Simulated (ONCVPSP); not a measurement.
# Pseudopotential generation for neodymium: ONCV, PBE

Task: generate the file, and judge it by its errors in other configurations, its logarithmic derivatives, its ghosts and its cutoff.

Program: ONCVPSP 4.0.1.1 (patched build). Reference atom: PBE, scalar-relativistic, spherical and spin-unpolarised. All values are calculated.

## 1. Settings

The settings as typed:

```json
{
 "element": "neodymium (Nd, Z = 60)",
 "type": "optimised norm-conserving Vanderbilt (ONCV)",
 "frozen core": "[Kr] 4d10",
 "valence charge": "14",
 "reference configuration": "4f4 5s2 5p6 (charge +2)",
 "partial waves": "5s: rc 1.75 bohr, ncon 3, nbas 6, qcut 4.7 1/bohr, 3 projectors, debl 3.6 Ha; 5p: rc 2.35 bohr, ncon 3, nbas 6, qcut 6.3 1/bohr, 2 projectors, debl 2 Ha; d scattering state at 0.45 Ha: rc 2.05 bohr, ncon 4, nbas 8, qcut 5.5 1/bohr, 3 projectors, debl 1 Ha; 4f: rc 0.90 bohr, ncon 4, nbas 9, qcut 17.7 1/bohr, 1 projector",
 "local potential": "polynomial inside 0.65 bohr (lpopt 5, dvloc0 1 Ha)",
 "core correction": "polynomial model core, fcfact 0.2"
}
```

The outer shells as boxes (Hund's rule for the drawing; the calculation is spin-unpolarised):

```
[Kr] core
4d [↑↓][↑↓][↑↓][↑↓][↑↓]
4f [↑ ][↑ ][↑ ][↑ ][  ][  ][  ]
5s [↑↓]
5p [↑↓][↑↓][↑↓]
```

## 2. Generation

Nd.dat

```
# ATOM AND REFERENCE CONFIGURATION
# atsym  z   nc   nv     iexc    psfile
  Nd 60.00    9    3        4      upf
#
#   n    l    f
    1    0    2.00
    2    0    2.00
    2    1    6.00
    3    0    2.00
    3    1    6.00
    3    2   10.00
    4    0    2.00
    4    1    6.00
    4    2   10.00
    4    3    4.00
    5    0    2.00
    5    1    6.00
#
# PSEUDOPOTENTIAL AND OPTIMIZATION
# lmax
    3
#
#   l,   rc,      ep,       ncon, nbas, qcut
    0    1.75    0.00    3    6    4.70
    1    2.35    0.00    3    6    6.30
    2    2.05    0.45    4    8    5.50
    3    0.90    0.00    4    9   17.70
#
# LOCAL POTENTIAL
# lloc, lpopt,  rc(5),   dvloc0
    4    5    0.65    1.00
#
# VANDERBILT-KLEINMAN-BYLANDER PROJECTORs
# l, nproj, debl
    0    3    3.60
    1    2    2.00
    2    3    1.00
    3    1    0.50
#
# MODEL CORE CHARGE
# icmod, fcfact, rcfact
    1    0.20    0.00
#
# LOG DERIVATIVE ANALYSIS
# epsh1, epsh2, depsh
   -3.00    5.00    0.02
#
# OUTPUT GRID
# rlmax, drl
    6.00    0.01
#
# TEST CONFIGURATIONS
# ncnf
    4
# nvcnf
#   n    l    f
    4
    4    3    4.00
    5    0    2.00
    5    1    6.00
    6    0    2.00
#
    4
    4    3    4.00
    5    0    2.00
    5    1    6.00
    6    0    1.00
#
    3
    4    3    3.00
    5    0    2.00
    5    1    6.00
#
    5
    4    3    3.00
    5    0    2.00
    5    1    6.00
    5    2    1.00
    6    0    1.00
#
```

On the command line:

```sh
$ oncvpsp.x < Nd.dat > Nd.out
```

What the program wrote to Nd.out (without the consistency checks and plot data):

```text
ONCVPSP  (Optimized Norm-Conservinng Vanderbilt PSeudopotential)
scalar-relativistic version 4.0.1.1, modified

#   n    l    f        energy (Ha)
    1    0    2.00    -1.5955351E+03
    2    0    2.00    -2.5846193E+02
    2    1    6.00    -2.3108799E+02
    3    0    2.00    -5.6441198E+01
    3    1    6.00    -4.7809518E+01
    3    2   10.00    -3.5840410E+01
    4    0    2.00    -1.1601160E+01
    4    1    6.00    -8.7750781E+00
    4    2   10.00    -4.7592165E+00
    4    3    4.00    -5.3560608E-01
    5    0    2.00    -1.9635209E+00
    5    1    6.00    -1.2855703E+00

Reference configufation results
  iterations    27
  all-electron total energy (Ha)   -9.62337475D+03

Begin loop to  construct optimized pseudo wave functions
and semi-local pseudopoentials for all angular momenta

   Wellstate for l =  0  n =  8
     eigenvalue =   1.6365
     asymptotic potential =   2.1365
     half-point radius =  4.3259

   Wellstate for l =  0  n =  9
     eigenvalue =   5.2365
     asymptotic potential =   5.7365
     half-point radius =  3.4728

Calculating optimized projector #   1

 for l=   0

    Fraction of norm inside rc  0.746167
    Optimizing pswf for qcut=   4.70 a_B^-1,  ecut=  11.06 Ha
    Residual kinetic energy error=  1.11D-03 Ha

    Energy error per electron        Cutoff
         Ha          eV             Ha
         0.01000     0.27211        8.27
         0.00100     0.02721       11.81
         0.00010     0.00272       32.69
         0.00001     0.00027       71.19

Calculating optimized projector #   2

 for l=   0

    Fraction of norm inside rc  0.043872
    Optimizing pswf for qcut=   4.70 a_B^-1,  ecut=  11.06 Ha
    Residual kinetic energy error=  2.15D-03 Ha

    Energy error per electron        Cutoff
         Ha          eV             Ha
         0.01000     0.27211        8.78
         0.00100     0.02721       12.55
         0.00010     0.00272       35.39
         0.00001     0.00027       43.83

Calculating optimized projector #   3

 for l=   0

    Fraction of norm inside rc  0.053876
    Optimizing pswf for qcut=   4.70 a_B^-1,  ecut=  11.06 Ha
    Residual kinetic energy error=  3.69D-02 Ha

    Energy error per electron        Cutoff
         Ha          eV             Ha
         0.01000     0.27211       12.76
         0.00100     0.02721       24.11
         0.00010     0.00272       44.23
         0.00001     0.00027       51.54

   Wellstate for l =  1  n =  7
     eigenvalue =   0.7144
     asymptotic potential =   1.2144
     half-point radius =  4.4077

Calculating optimized projector #   1

 for l=   1

    Fraction of norm inside rc  0.861436
    Optimizing pswf for qcut=   6.31 a_B^-1,  ecut=  19.88 Ha
    Residual kinetic energy error=  3.21D-07 Ha

    Energy error per electron        Cutoff
         Ha          eV             Ha
         0.01000     0.27211        4.41
         0.00100     0.02721       11.32
         0.00010     0.00272       14.43
         0.00001     0.00027       16.69

Calculating optimized projector #   2

 for l=   1

    Fraction of norm inside rc  0.109770
    Optimizing pswf for qcut=   6.31 a_B^-1,  ecut=  19.88 Ha
    Residual kinetic energy error=  3.39D-07 Ha

    Energy error per electron        Cutoff
         Ha          eV             Ha
         0.01000     0.27211        4.48
         0.00100     0.02721       11.67
         0.00010     0.00272       14.95
         0.00001     0.00027       17.08

WARNING wellstate: moderately localized bound state found for n= 5 l=  2
WARNING scattering state with energy  0.05000000
WARNING will be used for the first projector

   Wellstate for l =  2  n =  6
     eigenvalue =   0.0500
     asymptotic potential =   0.5500
     half-point radius =  5.3819

   Wellstate for l =  2  n =  7
     eigenvalue =   1.0500
     asymptotic potential =   1.5500
     half-point radius =  4.7224

   Wellstate for l =  2  n =  7
     eigenvalue =   2.0500
     asymptotic potential =   2.5500
     half-point radius =  3.6229

Calculating optimized projector #   1

 for l=   2

    Fraction of norm inside rc  0.151859
    Optimizing pswf for qcut=   5.51 a_B^-1,  ecut=  15.16 Ha
    Residual kinetic energy error=  6.26D-06 Ha

    Energy error per electron        Cutoff
         Ha          eV             Ha
         0.01000     0.27211        4.80
         0.00100     0.02721        6.64
         0.00010     0.00272        8.50
         0.00001     0.00027       14.23

Calculating optimized projector #   2

 for l=   2

    Fraction of norm inside rc  0.102110
    Optimizing pswf for qcut=   5.51 a_B^-1,  ecut=  15.16 Ha
    Residual kinetic energy error=  1.37D-05 Ha

    Energy error per electron        Cutoff
         Ha          eV             Ha
         0.01000     0.27211        5.67
         0.00100     0.02721        7.50
         0.00010     0.00272        9.64
         0.00001     0.00027       16.70

Calculating optimized projector #   3

 for l=   2

    Fraction of norm inside rc  0.101199
    Optimizing pswf for qcut=   5.51 a_B^-1,  ecut=  15.16 Ha
    Residual kinetic energy error=  1.58D-04 Ha

    Energy error per electron        Cutoff
         Ha          eV             Ha
         0.01000     0.27211        6.67
         0.00100     0.02721        7.98
         0.00010     0.00272       23.55
         0.00001     0.00027       79.48

Calculating optimized projector #   1

 for l=   3

    Fraction of norm inside rc  0.485134
    Optimizing pswf for qcut=  17.72 a_B^-1,  ecut= 156.99 Ha
    Residual kinetic energy error=  2.78D-05 Ha

    Energy error per electron        Cutoff
         Ha          eV             Ha
         0.01000     0.27211      116.05
         0.00100     0.02721      134.14
         0.00010     0.00272      148.31
         0.00001     0.00027      277.11

Construct Vanderbilt / Kleinmman-Bylander projectors

B matrix Hermiticity error, ll=   0
   1   2    3.1429E-04
   1   3   -5.4411E-04
   2   3    1.4272E-04

  Orthonormal projector coefficients  3.7537E+01  6.7420E+00  1.2860E+00

B matrix Hermiticity error, ll=   1
   1   2   -1.5951E-04

  Orthonormal projector coefficients  1.5081E+01  8.1246E-01

B matrix Hermiticity error, ll=   2
   1   2    4.4250E-05
   1   3    9.7117E-05
   2   3   -5.1974E-05

  Orthonormal projector coefficients  1.6350E+01  6.2190E+00  5.4739E-01

Model core correction analysis
  based on d2Exc/dn_idn_j

d2excae - all-electron derivatives

   -1.738758D-02   -1.336537D-02   -1.027958D-02
   -1.334832D-02   -2.546887D-02   -2.195356D-02
   -1.027292D-02   -2.200246D-02   -2.144111D-02

d2excps - pseudofunction derivatives with no core correction

   -5.337134D-02   -2.172797D-02   -1.497388D-02
   -2.171163D-02   -2.777516D-02   -2.346873D-02
   -1.496783D-02   -2.351934D-02   -2.206492D-02

rms 2nd derivative error    1.286292E-02

Polynomial model core charge

d2excps - pseudofunction derivatives with core correction

   -2.715513D-02   -1.504536D-02   -1.140150D-02
   -1.502834D-02   -2.396048D-02   -2.124551D-02
   -1.139486D-02   -2.129442D-02   -2.080380D-02

rms 2nd derivative error    3.452076E-03

Pseudoatom total energy  -56.810513

Diagnostic tests using Vanderbilt-Kleinman-Bylander pseudopotentials
  1 or more projectors used as specified by nproj input data

   l    rcore       rmatch      e in        delta e   norm test  slope test

   0   1.7542087   1.8074702  -1.9635209   0.0000539   1.0001363   1.0002002
   0   1.7542087   1.8074702   1.6364791   0.0000700   1.0003513   1.0003513
   0   1.7542087   1.8074702   5.2364791   0.0002922   1.0004799   1.0004799

   1   2.3517021   2.4231049  -1.2855703  -0.0000030   1.0000749   1.0000785
   1   2.3517021   2.4231049   0.7144297   0.0000378   1.0001658   1.0001658

   2   2.0617060   2.1243038   0.0500000   0.0000044   1.0001442   1.0001442
   2   2.0617060   2.1243038   1.0500000  -0.0000006   1.0002163   1.0002163
   2   2.0617060   2.1243038   2.0500000   0.0000244   1.0002310   1.0002310

   3   0.9030367   0.9304548  -0.5356061   0.0001668   1.0000575   0.9998960

 Testing for bound ghosts
   n   l    E NL Schr. Eq   E Basis Diag.   E Cutoff

       0                      -17.808026     61.28  WARNING - GHOST(-)
   1   0       -1.963467       -1.963486     61.28

       1                      -12.102619     28.14  WARNING - GHOST(-)
   2   1       -1.285573       -1.285542     28.14

   3   2       -0.498621       -0.493373    104.60

   4   3       -0.535439       -0.491194    475.66

 Testing for highly-localized positive-energy ghosts
       l    <radius>/rc     E Basis Diag.   E Cutoff

       0        0.426979       10.681457     61.28  WARNING - GHOST(+)

       2        0.251951        1.699035    104.60  WARNING - GHOST(+)

Test configuration 0

   n   l     f        eae           eps        diff
   1   0  2.0000-1595.53513128
   2   0  2.0000 -258.46193054
   2   1  6.0000 -231.08799272
   3   0  2.0000  -56.44119771
   3   1  6.0000  -47.80951793
   3   2 10.0000  -35.84041023
   4   0  2.0000  -11.60115973
   4   1  6.0000   -8.77507814
   4   2 10.0000   -4.75921651
   4   3  4.0000   -0.53560608   -0.53543924    1.67D-04
   5   0  2.0000   -1.96352089   -1.96346697    5.39D-05
   5   1  6.0000   -1.28557034   -1.28557337   -3.02D-06

    Total energies and differences
      AE_ref= -9.62337475D+03  AE_tst= -9.62337475D+03  dif=  0.00D+00
      PS_ref= -5.68105126D+01  PS_tst= -5.68105126D+01  dif=  9.24D-14
      PSP excitation error= -9.24D-14

Test configuration 1

psatom: WARNING lschvkbb convergence error n,l,iter=   4   3  52
ea(ii),et,emin,emax -7.712266E-02 -6.941039E-02 -6.941039E-02 -6.941039E-02
run_config: WARNING for fully non-local PS atom, stg. 2
 WARNING no output for configuration 2

Test configuration 2

   n   l     f        eae           eps        diff
   1   0  2.0000-1595.27747701
   2   0  2.0000 -258.20594581
   2   1  6.0000 -230.83182339
   3   0  2.0000  -56.18716517
   3   1  6.0000  -47.55544773
   3   2 10.0000  -35.58615903
   4   0  2.0000  -11.34663090
   4   1  6.0000   -8.52032069
   4   2 10.0000   -4.50410251
   4   3  4.0000   -0.28104706   -0.28092725    1.20D-04
   5   0  2.0000   -1.70631656   -1.70624167    7.49D-05
   5   1  6.0000   -1.03057301   -1.03055305    2.00D-05
   6   0  1.0000   -0.30128733   -0.30128312    4.21D-06

    Total energies and differences
      AE_ref= -9.62337475D+03  AE_tst= -9.62377116D+03  dif= -3.96D-01
      PS_ref= -5.68105126D+01  PS_tst= -5.72070219D+01  dif= -3.97D-01
      PSP excitation error=  9.57D-05

Test configuration 3

   n   l     f        eae           eps        diff
   1   0  2.0000-1596.16804865
   2   0  2.0000 -259.11780044
   2   1  6.0000 -231.74043302
   3   0  2.0000  -57.12850911
   3   1  6.0000  -48.49611861
   3   2 10.0000  -36.52426469
   4   0  2.0000  -12.26811252
   4   1  6.0000   -9.43552955
   4   2 10.0000   -5.40785391
   4   3  3.0000   -1.13125752   -1.14260003   -1.13D-02
   5   0  2.0000   -2.47858076   -2.48024980   -1.67D-03
   5   1  6.0000   -1.76578869   -1.76484963    9.39D-04

    Total energies and differences
      AE_ref= -9.62337475D+03  AE_tst= -9.62254977D+03  dif=  8.25D-01
      PS_ref= -5.68105126D+01  PS_tst= -5.59823570D+01  dif=  8.28D-01
      PSP excitation error= -3.18D-03

Test configuration 4

   n   l     f        eae           eps        diff
   1   0  2.0000-1595.50337012
   2   0  2.0000 -258.45194122
   2   1  6.0000 -231.07446748
   3   0  2.0000  -56.46731521
   3   1  6.0000  -47.83486956
   3   2 10.0000  -35.86228940
   4   0  2.0000  -11.60862349
   4   1  6.0000   -8.77591558
   4   2 10.0000   -4.74799998
   4   3  3.0000   -0.47643113   -0.49179824   -1.54D-02
   5   0  2.0000   -1.82883847   -1.83180077   -2.96D-03
   5   1  6.0000   -1.12915552   -1.12893398    2.22D-04
   5   2  1.0000   -0.31502535   -0.31189995    3.13D-03
   6   0  1.0000   -0.32192991   -0.32266571   -7.36D-04

    Total energies and differences
      AE_ref= -9.62337475D+03  AE_tst= -9.62368649D+03  dif= -3.12D-01
      PS_ref= -5.68105126D+01  PS_tst= -5.71160218D+01  dif= -3.06D-01
      PSP excitation error= -6.23D-03
```

Run time: 5.6 s. Hardware: 1 thread of Neoverse-V2, shared host.

The projector energies used in the d channel were 0.050, 1.050, 2.050 Ha; the program set a typed value aside.

Partial waves on a coarse radial grid (AE all-electron, PS pseudo):

```csv
r (bohr),5s AE,5s PS
0.118,0.0242,0.0462
0.235,0.2898,0.1010
0.353,-0.2438,0.1724
0.470,-0.5203,0.2616
0.588,-0.3843,0.3684
0.705,-0.0438,0.4850
0.822,0.3197,0.6042
0.940,0.6183,0.7175
1.058,0.8215,0.8145
1.175,0.9343,0.8865
1.292,0.9759,0.9279
1.410,0.9648,0.9349
1.528,0.9178,0.9063
1.645,0.8494,0.8477
1.763,0.7691,0.7690
1.880,0.6857,0.6856
1.998,0.6026,0.6025
2.115,0.5246,0.5245
2.232,0.4527,0.4527
2.350,0.3874,0.3873
2.468,0.3294,0.3294
2.585,0.2791,0.2790
2.702,0.2354,0.2354
2.820,0.1976,0.1975
2.938,0.1652,0.1652
3.055,0.1380,0.1380
```

Densities times 4π (e/bohr³); a dash where the program caps the true core:

```csv
r (bohr),pseudo valence,true core,model core
0.118,0.4168,–,37.44
0.353,10.51,–,35.34
0.588,13.86,–,27.42
0.822,7.979,30.77,15.54
1.058,5.84,6.4,5.608
1.292,4.473,1.258,1.257
1.528,3.139,0.2447,0.2447
1.763,1.948,0.04879,0.04879
1.998,1.103,0.009953,0.009953
2.232,0.5935,0.00208,0.00208
2.468,0.3089,0.0004348,0.0004348
2.702,0.1597,9.327e-05,9.327e-05
2.938,0.08175,1.994e-05,1.994e-05
```

## 3. Transferability, from the output's test configurations


Excitation and ionisation energies from 4f4 5s2 5p6, with the error of the potential.

| valence configuration | charge | ΔE all-electron (eV) | error AE − PS (meV) |
| --- | --- | --- | --- |
| 4f4 5s2 5p6 6s1 | +1 | -10.787 | +2.6 |
| 4f3 5s2 5p6 | +3 | 22.449 | -87 |
| 4f3 5s2 5p6 5d1 6s1 | +1 | -8.483 | -170 |

## 4. Scattering by logarithmic derivatives

Taken from the files of the generation run. The phase is arctan(r·R′/R) of the radial function R, unwrapped, with energies in Ha. A pole is an energy at which the radial function vanishes at the test radius. The pseudo phase is shifted by a multiple of π to meet the all-electron one at the reference energy. Levels narrower than the energy grid can be missing from the poles. The last column is the largest difference on the grid between −0.5 and +0.5 Ha.

| channel | radius (bohr) | reference (Ha) | poles AE | poles PS | window around the reference with phases within 0.05 rad (Ha) | largest difference near zero (rad) |
| --- | --- | --- | --- | --- | --- | --- |
| s | 1.78 | -1.96 | -0.61 | -0.61 | the whole range | 0.000 |
| p | 2.38 | -1.29 | -0.87, 3.81 | -0.87, 3.70 | below 4.9 | 0.000 |
| d | 2.09 | 0.05 | 1.20 | 1.20, 1.70 | below 1.7 | 0.000 |
| f | 0.91 | -0.54 | 3.17 | 3.31 | the whole range | 0.001 |

Phases (rad) along the scan:

```csv
E (Ha),f AE,f PS,d AE,d PS
-2.98,0.352,0.360,1.268,1.267
-2.54,0.117,0.123,1.218,1.216
-2.10,-0.161,-0.156,1.137,1.137
-1.66,-0.446,-0.443,0.991,0.990
-1.22,-0.699,-0.698,0.654,0.653
-0.78,-0.902,-0.902,-0.196,-0.196
-0.34,-1.058,-1.058,-0.992,-0.992
0.10,-1.177,-1.176,-1.303,-1.303
0.54,-1.270,-1.268,-1.448,-1.448
0.98,-1.343,-1.341,-1.536,-1.536
1.42,-1.404,-1.400,-1.603,-1.603
1.86,-1.454,-1.449,-1.665,-4.807
2.30,-1.498,-1.492,-1.737,-4.879
2.74,-1.536,-1.528,-1.841,-4.982
3.18,-1.571,-1.561,-2.044,-5.185
3.62,-1.604,-1.591,-2.647,-5.785
4.06,-1.634,-1.619,-3.827,-6.964
4.50,-1.664,-1.646,-4.293,-7.433
4.94,-1.693,-1.671,-4.459,-7.600
```

## 5. Plane-wave cutoff and ghosts

From the same output: the cutoffs (Ha) at which the residual kinetic energy of the hardest occupied pseudo-wave falls to 1 and 0.1 mHa per electron are 134 Ha and 148 Ha.

The program's own ghost test: GHOST(-) flagged for s at -484.6 eV, p at -329.3 eV; GHOST(+) flagged for s at 290.7 eV, d at 46.2 eV.

Cutoff (Ha) at which the first wave of each channel reaches a given error (Ha per electron):

```csv
error,s,p,d,f
1.0e-02,8.3,4.4,4.8,116.1
3.2e-03,9.7,9.1,5.8,125.8
1.0e-03,11.8,11.3,6.6,134.1
3.2e-04,25.9,13.0,7.4,141.2
1.0e-04,32.7,14.4,8.5,148.3
3.2e-05,48.6,15.7,11.4,157.3
1.0e-05,71.2,16.7,14.2,277.1
```

## 6. Summary of results

```
                                                quantity                              value
  cutoffs for 1 and 0.1 mHa per electron, occupied waves                  134 Ha and 148 Ha
                                            bound ghosts   s at -484.58 eV, p at -329.33 eV
                                          GHOST(+) flags            s at 291 eV, d at 46 eV
                            largest test error (AE − PS)  -170 meV, for 4f3 5s2 5p6 5d1 6s1
largest phase difference near zero energy, channels read                          0.001 rad
 rms error of d²Exc/dn², without and with the model core                 12.86 and 3.45 mHa
                 projector energies reset by the program          d: 0.050, 1.050, 2.050 Ha
```

What this shows: It has a bound ghost (s, p), a state that the atom doesn't have, and that rules the file out. By total energies transferability is poor: the largest error is 170 meV on 8.5 eV, for 4f3 5s2 5p6 5d1 6s1. The potential is very hard: the looser tolerance needs 134 Ha. At the looser tolerance the 4f wave is the slowest; 5s needs 12 Ha. Near zero energy the phases of the channels with partial waves agree within 0.001 rad. The program also flags highly localised states, GHOST(+) (s, d). These are tests on the free atom; a crystal test is still owed.
